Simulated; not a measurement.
# Cd3Au: the cost of one run

Program: an electronic-structure code. Level of theory: DFT PBE, scalar-relativistic, plane waves, PAW. These are calculated values, not measurements.

## Step 1: Starting point

The structure is cubic, space group Im-3m (No. 229). Conventional cell: a = 5.724 Å, b = 5.724 Å, c = 5.724 Å, α = 90.00°, β = 90.00°, γ = 90.00°. Cd (site symmetry 4/mmm) has 4 Cd at 2.86 Å and 2 Au at 2.86 Å as nearest neighbours. Au (site symmetry m-3m) has 6 Cd at 2.86 Å as nearest neighbours.

As a file:

```xyz
4
Lattice="-2.8619 2.8619 2.8619 2.8619 -2.8619 2.8619 2.8619 2.8619 -2.8619" Properties=species:S:1:pos:R:3 pbc="T T T"
Cd    2.8619    0.0000    0.0000
Cd    0.0000    2.8619    0.0000
Cd    0.0000    0.0000    2.8619
Au    0.0000    0.0000    0.0000
```

Recipe of the guess: species swapped into a database cell of Sb3Au (Im-3m, No. 229), with Cd on the Sb sites. Lengths come from tabulated atomic sizes and are only a guess.

## Step 2: The guess as it stands, on a coarse mesh

Contents of input.yaml:

```yaml
crystal:
  lattice:
    - [-2.86194977, 2.86194977, 2.86194977]
    - [2.86194977, -2.86194977, 2.86194977]
    - [2.86194977, 2.86194977, -2.86194977]
  atoms:
    - { symbol: Cd, position: [0.0, 0.5, 0.5] }
    - { symbol: Cd, position: [0.5, 0.0, 0.5] }
    - { symbol: Cd, position: [0.5, 0.5, 0.0] }
    - { symbol: Au, position: [0.0, 0.0, 0.0] }
basis:
  ecutwfc: 420
kpoints:
  mp_grid: { grid: [4, 4, 4] }
hamiltonian:
  xc: pbe
scf:
  occupations: { method: gaussian, width: 0.1 }
  lower_state_search: "off"
output:
  forces: true
  stress: true
  eigenvalues: true
```

Started as:

```console
$ dft run input.yaml --threads 1 --pin off --max-ram 2048MiB --backend cpu --events-out ev --progress --plain --runs-dir out
```

Q: Estimate wall time and peak memory on 1 thread of Arm Neoverse V1, shared host.

About 2.1 s, with a peak of 0.34 GiB.
